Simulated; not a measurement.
# TmHgH4: what a guessed cell relaxes into, part 2 of 3

The task: take a trial cell of TmHgH4 to zero force and stress.

DFT PBE, scalar-relativistic, plane waves, PAW; 4f electrons in the core of a trivalent norm-conserving potential.

## (4) Another rough relaxation

The end of the coarse run is made exact in the group found at a tolerance of 0.06 Å and reduced to its primitive cell.

Contents of input.yaml:

```yaml
crystal:
  lattice:
    - [3.4222647936, 0.0, 0.0]
    - [-1.7111323968, 2.9637682497, 0.0]
    - [0.0, 0.0, 7.0605488511]
  atoms:
    - { symbol: Tm, position: [0.0, 0.0, 0.0] }
    - { symbol: Hg, position: [0.0, 0.0, 0.5] }
    - { symbol: H, position: [0.3333333333, 0.6666666667, 0.1360711068] }
    - { symbol: H, position: [0.3333333333, 0.6666666667, 0.8639288932] }
    - { symbol: H, position: [0.6666666667, 0.3333333333, 0.8639288932] }
    - { symbol: H, position: [0.6666666667, 0.3333333333, 0.1360711068] }
basis:
  ecutwfc: 690
kpoints:
  mp_grid: { grid: [6, 6, 4] }
hamiltonian:
  xc: pbe
  pseudopotentials:
    kind: paw
    paw: { Tm: "pseudopotentials/pbe/nc/lanthanide_3plus/Tm.nc.paw" }
scf:
  occupations: { method: gaussian, width: 0.1 }
  lower_state_search: "off"
output:
  forces: true
  stress: true
  eigenvalues: true
relax:
  adjacent_minimum: "off"
  f_tol: 0.04
  max_steps: 70
  cell: { stress_tol: 0.4 }
```

Started as:

```bash
$ dft run input.yaml --threads 1 --pin off --max-ram 2560MiB --backend cpu --events-out ev --progress --plain --runs-dir out
```

The log of the run:

```text
Warning: RAYON_NUM_THREADS=1 ignored (pool sized by the plan → 1); use --threads N
Tm: read from a norm-conserving record beside PAW files; such a site has no one-centre terms, and under a hybrid no exact exchange with its core (scaled_semilocal), whatever hamiltonian.pseudopotentials.frozen_core_exchange says
Engine: dft, aarch64-unknown-linux-gnu
Pseudopotentials: kind: paw
Pseudopotential: Tm, nc, valence charge 11, recommended cutoff 680.284656 eV (normal), <dir>
Pseudopotential: Hg, paw, valence charge 20, recommended cutoff 420 eV (normal), Hg.paw
Pseudopotential: H, paw, valence charge 1, recommended cutoff 420 eV (normal), H.paw
Functional definition: PBE
  parameter kappa = 0.804
  parameter beta = 0.06672455060314922
  exchange = pbe_x(kappa = kappa, mu = beta*pi^2/3)
  correlation = pbe_c(beta = beta)
Crystal: 6 atoms, lattice volume = 71.614 Å³
Basis set: ecut = 690 eV, 2953 PW (Γ), exchange–correlation on 60×60×128 points (8 copies of the dense FFT grid, shifted against one another)
Bands: 24, of which v1, the nominal top of the filled ones, is band 18 counted from 1 (17 counted from 0)
Symmetry: 24 space group operations
Space group: P6/mmm (ITA 191), of the structure as read, at distance tolerance 4.2e-5 Å
k-points: 21 of 144
Non-local potential: Tm, projectors of the file, l = 0: 2, l = 1: 2, l = 2: 2, l = 3: 1
Non-local potential: Hg, projectors of the file, l = 0: 3, l = 1: 2, l = 2: 2, l = 3: 1
Non-local potential: H, projectors of the file, l = 0: 2, l = 1: 1
PAW form: soft (Blöchl's): semilocal exchange-correlation on the pseudo side does not see the compensation charge
PAW one-centre angular grid: Hg, 590 points (default); XC on 64 Gauss nodes
PAW one-centre angular grid: H, 110 points (default); XC on 64 Gauss nodes
Initial density: superposition of atomic densities (chi_scale 0.1, normalization cell, long waves kept (reshape's long-wave potential 0.58 eV rms))
Initial wavefunctions: pseudopotential atomic-orbital guess
Functional: x = pbe(κ = 0.804, μ = 0.2195149727645171), c = pbe(β = 0.06672455060314922)
SCF iter   1: F=—  HF=-15132.632319 eV  |F-HF|=—  |Δ(HF+E_count)|=         —  Δρ=1.15e-1  dr2=4.34e1  ethr=3.10e-3  ⟨swp⟩=6.4  Hψ=2231  notcnv=0
preconditioner: auto → Resta (q_TF=auto, 2.421 Å⁻¹)  ε∞=9.1  [insulator: Δε(μ)=0.104 eV  Ē_g=6.700 eV  σ=0.100 eV  W_gap=0.52  n_scr=22 (ndim 8)  ℏωp=19.1 eV  f_vac=0.000  D(μ)=1.88/eV (n_scr^D=10)  ε∞_Penn≈9.1]
SCF iter   2: F=—  HF=-15128.742015 eV  |F-HF|=—  |Δ(HF+E_count)|=    3.89e0  Δρ=7.76e-2  dr2=1.76e1  ethr=3.10e-3  ⟨swp⟩=2.8  Hψ=876  notcnv=0  defer=35
SCF iter   3: F=—  HF=-15125.575841 eV  |F-HF|=—  |Δ(HF+E_count)|=    3.17e0  Δρ=2.19e-2  dr2=6.09e-1  ethr=3.10e-3  ⟨swp⟩=3.1  Hψ=1045  notcnv=0  defer=28
SCF iter   4: F=—  HF=-15125.438304 eV  |F-HF|=—  |Δ(HF+E_count)|=   1.38e-1  Δρ=1.04e-2  dr2=1.49e-1  ethr=1.74e-3  ⟨swp⟩=2.0  Hψ=745  notcnv=0  defer=32
SCF iter   5: F=—  HF=-15125.395534 eV  |F-HF|=—  |Δ(HF+E_count)|=   4.28e-2  Δρ=2.20e-3  dr2=9.43e-3  ethr=4.26e-4  ⟨swp⟩=2.1  Hψ=768  notcnv=0  defer=33
SCF iter   6: F=—  HF=-15125.393299 eV  |F-HF|=—  |Δ(HF+E_count)|=   2.23e-3  Δρ=7.84e-4  dr2=1.17e-3  ethr=2.69e-5  ⟨swp⟩=2.0  Hψ=644  notcnv=0  defer=33
SCF iter   7: F=—  HF=-15125.393031 eV  |F-HF|=—  |Δ(HF+E_count)|=   2.68e-4  Δρ=1.60e-4  dr2=1.98e-5  ethr=3.35e-6  ⟨swp⟩=2.2  Hψ=657  notcnv=0  defer=33
SCF iter   8: F=—  HF=-15125.393025 eV  |F-HF|=—  |Δ(HF+E_count)|=   6.52e-6  Δρ=5.20e-5  dr2=3.41e-6  ethr=5.66e-8  ⟨swp⟩=2.0  Hψ=668  notcnv=0  defer=33
SCF iter   9: F=-15125.393025 eV  HF=-15125.393025 eV  |F-HF|=3.62e-8  |Δ(HF+E_count)|=   1.87e-7  Δρ=8.09e-6  dr2=9.71e-8  ethr=2.86e-10  ⟨swp⟩=9.2  Hψ=2962  notcnv=0
SCF 1 converged in 9 iterations: F = -15125.393025 eV  dr2 = 9.71e-8
relax step   1: F+E_penalty+E_count = -15125.39302460 eV  Δ(F+E_penalty+E_count) = +0.000e0 eV  max|allowed force component| = 6.386e-2 eV/Å  Δτ_max = 0.0000 Å  P = +0.413 GPa  Ω = 71.614 Å³  (9 SCF iters, dr2 threshold 1.00e-7 eV, accepted)
Crystal: 6 atoms, lattice volume = 72.157 Å³
Basis set: ecut = 690 eV, 3013 PW (Γ), exchange–correlation on 60×60×128 points (8 copies of the dense FFT grid, shifted against one another)
Initial density: handed on by an earlier stage of this run
Initial wavefunctions: those handed on with the density
iter 1 solved again at ethr=4.30e-5 eV; its pass at ethr=3.10e-3 eV (dr2=1.50e-2 eV) is discarded
SCF iter   1: F=—  HF=-15125.391232 eV  |F-HF|=—  |Δ(HF+E_count)|=         —  Δρ=3.74e-3  dr2=1.48e-2  ethr=4.30e-5  ⟨swp⟩=1.0  Hψ=2516  notcnv=0
preconditioner: auto → Resta (q_TF=auto, 2.418 Å⁻¹)  ε∞=5.1  [insulator: Δε(μ)=0.167 eV  Ē_g=9.413 eV  σ=0.100 eV  W_gap=0.53  n_scr=22 (ndim 8)  ℏωp=19.1 eV  f_vac=0.000  D(μ)=0.96/eV (n_scr^D=2)  ε∞_Penn≈5.1]
SCF iter   2: F=—  HF=-15125.388469 eV  |F-HF|=—  |Δ(HF+E_count)|=   2.76e-3  Δρ=2.03e-3  dr2=4.59e-3  ethr=4.24e-5  ⟨swp⟩=1.2  Hψ=509  notcnv=0
SCF iter   3: F=—  HF=-15125.387120 eV  |F-HF|=—  |Δ(HF+E_count)|=   1.35e-3  Δρ=1.43e-4  dr2=1.81e-5  ethr=1.31e-5  ⟨swp⟩=2.0  Hψ=647  notcnv=0
SCF iter   4: F=—  HF=-15125.387109 eV  |F-HF|=—  |Δ(HF+E_count)|=   1.12e-5  Δρ=5.97e-5  dr2=2.46e-6  ethr=5.17e-8  ⟨swp⟩=2.0  Hψ=762  notcnv=0
SCF iter   5: F=-15125.387110 eV  HF=-15125.387110 eV  |F-HF|=1.95e-8  |Δ(HF+E_count)|=   7.55e-7  Δρ=1.34e-5  dr2=1.24e-7  ethr=1.71e-9  ⟨swp⟩=6.3  Hψ=2250  notcnv=0
SCF 2 converged in 5 iterations: F = -15125.387110 eV  dr2 = 1.24e-7
relax step   2: F+E_penalty+E_count = -15125.38710961 eV  Δ(F+E_penalty+E_count) = +5.915e-3 eV  max|allowed force component| = 1.136e-1 eV/Å  Δτ_max = 0.0501 Å  P = -1.002 GPa  Ω = 72.157 Å³  energy of the carried Pulay correction = -4.918e-4 eV  (5 SCF iters, dr2 threshold 6.00e-7 eV, rejected (line search))
Crystal: 6 atoms, lattice volume = 71.633 Å³
Basis set: ecut = 690 eV, 2965 PW (Γ), exchange–correlation on 60×60×128 points (8 copies of the dense FFT grid, shifted against one another)
iter 1 solved again at ethr=1.73e-5 eV; its pass at ethr=3.10e-3 eV (dr2=6.04e-3 eV) is discarded
SCF iter   1: F=—  HF=-15125.398472 eV  |F-HF|=—  |Δ(HF+E_count)|=         —  Δρ=2.18e-3  dr2=6.17e-3  ethr=1.73e-5  ⟨swp⟩=2.2  Hψ=2315  notcnv=0
preconditioner: auto → Resta (q_TF=auto, 2.421 Å⁻¹)  ε∞=5.1  [insulator: Δε(μ)=0.249 eV  Ē_g=9.394 eV  σ=0.100 eV  W_gap=0.57  n_scr=22 (ndim 8)  ℏωp=19.1 eV  f_vac=0.000  D(μ)=0.93/eV (n_scr^D=2)  ε∞_Penn≈5.1]
SCF iter   2: F=—  HF=-15125.397301 eV  |F-HF|=—  |Δ(HF+E_count)|=   1.17e-3  Δρ=1.17e-3  dr2=1.96e-3  ethr=1.73e-5  ⟨swp⟩=1.3  Hψ=511  notcnv=0
SCF iter   3: F=—  HF=-15125.396698 eV  |F-HF|=—  |Δ(HF+E_count)|=   6.03e-4  Δρ=9.31e-5  dr2=1.37e-5  ethr=5.61e-6  ⟨swp⟩=2.0  Hψ=646  notcnv=0
SCF iter   4: F=—  HF=-15125.396698 eV  |F-HF|=—  |Δ(HF+E_count)|=   4.38e-7  Δρ=4.73e-5  dr2=1.78e-6  ethr=3.92e-8  ⟨swp⟩=2.1  Hψ=745  notcnv=0
SCF iter   5: F=—  HF=-15125.396680 eV  |F-HF|=—  |Δ(HF+E_count)|=   1.81e-5  Δρ=9.25e-6  dr2=4.83e-8  ethr=5.09e-9  ⟨swp⟩=2.0  Hψ=689  notcnv=0
SCF iter   6: F=-15125.396680 eV  HF=-15125.396680 eV  |F-HF|=9.57e-10  |Δ(HF+E_count)|=   2.66e-8  Δρ=1.39e-6  dr2=1.39e-9  ethr=1.10e-11  ⟨swp⟩=6.0  Hψ=2119  notcnv=0
SCF 3 converged in 6 iterations: F = -15125.396680 eV  dr2 = 1.39e-9
relax step   3: F+E_penalty+E_count = -15125.39668023 eV  Δ(F+E_penalty+E_count) = -3.656e-3 eV  max|allowed force component| = 1.547e-3 eV/Å  Δτ_max = 0.0209 Å  P = -0.194 GPa  Ω = 71.633 Å³  energy of the carried Pulay correction = -1.748e-5 eV  (6 SCF iters, accepted)
Crystal: 6 atoms, lattice volume = 71.199 Å³
Basis set: ecut = 690 eV, 2951 PW (Γ), exchange–correlation on 60×60×128 points (8 copies of the dense FFT grid, shifted against one another)
iter 1 solved again at ethr=2.63e-6 eV; its pass at ethr=3.10e-3 eV (dr2=9.22e-4 eV) is discarded
SCF iter   1: F=—  HF=-15125.398080 eV  |F-HF|=—  |Δ(HF+E_count)|=         —  Δρ=6.59e-4  dr2=9.69e-4  ethr=2.63e-6  ⟨swp⟩=2.1  Hψ=2525  notcnv=0
preconditioner: auto → Resta (q_TF=auto, 2.424 Å⁻¹)  ε∞=5.1  [insulator: Δε(μ)=0.250 eV  Ē_g=9.427 eV  σ=0.100 eV  W_gap=0.57  n_scr=22 (ndim 8)  ℏωp=19.2 eV  f_vac=0.000  D(μ)=0.93/eV (n_scr^D=2)  ε∞_Penn≈5.1]
SCF iter   2: F=—  HF=-15125.397864 eV  |F-HF|=—  |Δ(HF+E_count)|=   2.16e-4  Δρ=3.53e-4  dr2=3.18e-4  ethr=2.63e-6  ⟨swp⟩=1.1  Hψ=512  notcnv=0
SCF iter   3: F=—  HF=-15125.397747 eV  |F-HF|=—  |Δ(HF+E_count)|=   1.17e-4  Δρ=1.58e-4  dr2=4.12e-5  ethr=9.08e-7  ⟨swp⟩=1.6  Hψ=526  notcnv=0
SCF iter   4: F=—  HF=-15125.397728 eV  |F-HF|=—  |Δ(HF+E_count)|=   1.81e-5  Δρ=4.75e-5  dr2=1.78e-6  ethr=1.18e-7  ⟨swp⟩=2.0  Hψ=807  notcnv=0
SCF iter   5: F=—  HF=-15125.397720 eV  |F-HF|=—  |Δ(HF+E_count)|=   8.91e-6  Δρ=9.04e-6  dr2=6.70e-8  ethr=5.08e-9  ⟨swp⟩=2.0  Hψ=687  notcnv=0
SCF iter   6: F=—  HF=-15125.397720 eV  |F-HF|=—  |Δ(HF+E_count)|=   1.99e-8  Δρ=2.21e-6  dr2=3.85e-9  ethr=1.10e-11  ⟨swp⟩=3.2  Hψ=1922  notcnv=0
SCF iter   7: F=-15125.397720 eV  HF=-15125.397720 eV  |F-HF|=3.27e-11  |Δ(HF+E_count)|=  2.73e-10  Δρ=3.10e-7  dr2=8.21e-11  ethr=1.10e-11  ⟨swp⟩=4.0  Hψ=1502  notcnv=0
SCF 4 converged in 7 iterations: F = -15125.397720 eV  dr2 = 8.21e-11
relax step   4: F+E_penalty+E_count = -15125.39771960 eV  Δ(F+E_penalty+E_count) = -1.039e-3 eV  max|allowed force component| = 5.670e-3 eV/Å  Δτ_max = 0.0060 Å  P = -0.089 GPa  Ω = 71.199 Å³  energy of the carried Pulay correction = +3.785e-4 eV  (7 SCF iters, accepted)
Basis set: ecut = 690 eV, 2951 PW (Γ), exchange–correlation on 60×60×120 points (8 copies of the dense FFT grid, shifted against one another)
Initial wavefunctions: pseudopotential atomic-orbital guess (no wavefunctions were taken with the density)
iter 1 solved again at ethr=1.52e-8 eV; its pass at ethr=3.10e-3 eV (dr2=5.32e-6 eV) is discarded
SCF iter   1: F=—  HF=-15125.397423 eV  |F-HF|=—  |Δ(HF+E_count)|=         —  Δρ=4.00e-5  dr2=6.43e-8  ethr=1.52e-8  ⟨swp⟩=4.4  Hψ=3579  notcnv=0
preconditioner: auto → Resta (q_TF=auto, 2.424 Å⁻¹)  ε∞=5.1  [insulator: Δε(μ)=0.263 eV  Ē_g=9.454 eV  σ=0.100 eV  W_gap=0.57  n_scr=22 (ndim 8)  ℏωp=19.2 eV  f_vac=0.000  D(μ)=0.93/eV (n_scr^D=2)  ε∞_Penn≈5.1]
SCF iter   2: F=—  HF=-15125.397419 eV  |F-HF|=—  |Δ(HF+E_count)|=   4.21e-6  Δρ=2.07e-5  dr2=1.72e-8  ethr=1.84e-10  ⟨swp⟩=2.1  Hψ=731  notcnv=0
SCF iter   3: F=-15125.397420 eV  HF=-15125.397420 eV  |F-HF|=6.73e-11  |Δ(HF+E_count)|=   3.55e-7  Δρ=3.15e-7  dr2=2.19e-11  ethr=1.10e-11  ⟨swp⟩=3.4  Hψ=1986  notcnv=0
SCF 5 converged in 3 iterations: F = -15125.397420 eV  dr2 = 2.19e-11
relax step   5: F+E_penalty+E_count = -15125.39741959 eV  Δ(F+E_penalty+E_count) = +3.000e-4 eV  max|allowed force component| = 5.672e-3 eV/Å  Δτ_max = 0.0000 Å  P = -0.096 GPa  Ω = 71.199 Å³  stress off target by 2.38e-1 GPa  SCF on the basis re-selected at this cell (its energy is not comparable with the rows above)  (3 SCF iters)
basis re-selected at this cell: Δ(F+E_penalty+E_count) = +3.000e-4 eV, ΔP = -0.007 GPa vs the last step (what re-selecting the basis moved, of the pressure what is left beyond the Pulay correction that the steps carried, after the strain that the cell walked since its last selection, with what the two solves' SCF thresholds leave and, on support functions, any second-order correction that the steps lacked; it is no measure of the basis error at this ecutwfc). The dense FFT grid was sized anew with the basis: this SCF ran on 30×30×60 points, the steps before it on 30×30×64, so part of this shift can come from that change (see relax.cell in the input reference). This SCF's stress stands 2.38e-1 GPa from its target on what of the cell is left free (relax.cell.stress_tol is 4.00e-1 GPa) and its largest allowed force component is 5.67e-3 eV/Å (relax.f_tol is 4.00e-2 eV/Å): within both
SCF converged after 3 iterations
Free energy (F): -15125.397420 eV
Harris-Foulkes:  -15125.397420 eV  (|F-HF|=6.73e-11)
Internal energy: -15125.392752 eV  (E = F + TS)
E sigma→0 (E₀):  -15125.395086 eV
Entropy (-TS):   -0.004668 eV (-0.778 meV/atom)
Fermi energy:    9.122663 eV
--- Per-component energies (eV) ---
  E_band       = -644.520416
  E_kinetic    = 972.346612
  E_local      = -3936.633407  (includes V_loc(G=0)·N_el)
  E_nonlocal   = 60.140669
  E_hartree    = 1614.015901
  E_xc         = -574.550464
  E_vxc        = -521.000546  (∫ρ·V_xc dr)
  E_paw        = -9947.825281  (= ΣΔE_a)
  E_vpaw       = -447.405646  (= ΣTr[D̂ρ^β])
  E_aug_tail   = 0.000129  (compensation charges beyond the density's cutoff)
  E_ewald      = -3312.886909
  E_smearing   = -0.004668  (= −TS)
  E_closure    = 0.000000  (closes the sum)
  Σ components = -15125.397420   (vs F -15125.397420, Δ=0.00e0)
--- Forces (eV/Å), atoms counted from 1 ---
  atom   1  Tm    -0.00000000     0.00000000     0.00000000
  atom   2  Hg     0.00000000    -0.00000000     0.00000000
  atom   3  H     -0.00000000     0.00000000    -0.00567168
  atom   4  H     -0.00000000     0.00000000     0.00567168
  atom   5  H      0.00000000    -0.00000000     0.00567168
  atom   6  H      0.00000000    -0.00000000    -0.00567168
  max |Σ_I F_I| component: 7.23e-20 eV/Å
--- Stress (GPa, compression-positive) ---
       -0.024855       0.000000       0.000000
        0.000000      -0.024855       0.000000
        0.000000       0.000000      -0.237670
  P = ⅓ Tr σ = -0.0958 GPa (-0.958 kbar)
--- Band table (eV; the first three rows and the last of 21) ---
  k-point 0: bands = ["-105.4205", "-53.9005", "-53.8462", "-53.8462", "-43.0075", "-16.0563", "-15.5730", "-15.5730", "-0.1479", "2.0341", "2.5664", "2.5664", "2.9358", "2.9358", "3.6906", "4.0451", "9.5542", "11.0369", "11.0369", "11.4454", "12.2988", "12.6633", "13.8124", "13.8124"]
  k-point 1: bands = ["-105.4205", "-53.9005", "-53.8462", "-53.8462", "-43.0075", "-16.0567", "-15.5731", "-15.5731", "-0.0576", "2.0183", "2.5664", "2.5664", "2.8386", "2.9369", "2.9369", "5.2194", "9.5571", "9.6249", "11.0353", "11.0353", "12.6518", "13.7704", "13.7704", "14.1739"]
  k-point 2: bands = ["-105.4205", "-53.9005", "-53.8462", "-53.8462", "-43.0075", "-16.0571", "-15.5730", "-15.5730", "0.0475", "1.9734", "2.4619", "2.5665", "2.5665", "2.9381", "2.9381", "6.2022", "8.3510", "9.5601", "11.0337", "11.0337", "12.6403", "13.7297", "13.7297", "15.3188"]
  k-point 20: bands = ["-105.4203", "-53.8994", "-53.8539", "-53.8539", "-42.9669", "-16.0113", "-16.0113", "-15.9223", "2.5030", "2.5030", "2.7137", "2.7137", "2.7284", "4.4525", "4.4525", "5.6914", "5.6914", "7.7211", "10.1432", "12.1338", "12.1338", "14.3537", "15.2680", "15.2680"]
--- Relaxed structure (4 steps of the walk, 3 accepted, 1 SCFs on fresh bases) ---
  F+E_penalty+E_count = -15125.39741959 eV   max|allowed force component| = 5.672e-3 eV/Å   (the final SCF, on the basis selected at the relaxed cell)
  cell:  # Å, volume = 71.1987 Å³
    - [3.4320296959844496, 0.0, 0.0]
    - [-1.7160148479922248, 2.972224903265117, 0.0]
    - [0.0, 0.0, 6.979745747751844]
  atoms:
    - { symbol: Tm, position: [-3.335210907259838e-35, -1.5117450643545318e-35, 0.0] }
    - { symbol: Hg, position: [-2.663170061083226e-35, -1.1056045993040623e-35, 0.49999999999999994] }
    - { symbol: H, position: [0.3333333333333333, 0.6666666666666666, 0.1398755633450018] }
    - { symbol: H, position: [0.3333333333333333, 0.6666666666666666, 0.860124436654998] }
    - { symbol: H, position: [0.6666666666666666, 0.3333333333333333, 0.860124436654998] }
    - { symbol: H, position: [0.6666666666666666, 0.3333333333333333, 0.1398755633450018] }
```

It took 23 s on 1 thread of Arm Neoverse V1, shared host; peak memory 0.38 GiB.

Relaxation path:

```csv
step,energy from step 1 (eV/cell),largest force component (eV/Å),pressure (GPa),volume (Å³)
1,0.0000,0.0639,0.41,71.61
2,0.0059,0.1136,-1.00,72.16
3,-0.0037,0.0015,-0.19,71.63
4,-0.0047,0.0057,-0.09,71.20
5,-0.0044,0.0057,-0.10,71.20
```

Step 1 is the start. Step 5 repeats the geometry before it on a plane-wave basis chosen anew for that cell, so its energy need not be comparable with the rows above. Step 2 was tried and not accepted.

|  | before | after | change |
| --- | --- | --- | --- |
| a (Å) | 3.422 | 3.432 | +0.3 % |
| b (Å) | 3.422 | 3.432 | +0.3 % |
| c (Å) | 7.061 | 6.980 | -1.1 % |
| volume (Å³/atom) | 11.94 | 11.87 | -0.6 % |
| shortest distance (Å) | 1.921 | 1.953 | +1.6 % |
| space group (0.01 Å) | P6/mmm | P6/mmm | same |

Forces and stress were held to the start's 24 operations: a distortion of lower symmetry was not tested.

(Part 2 of 3 ends here.)
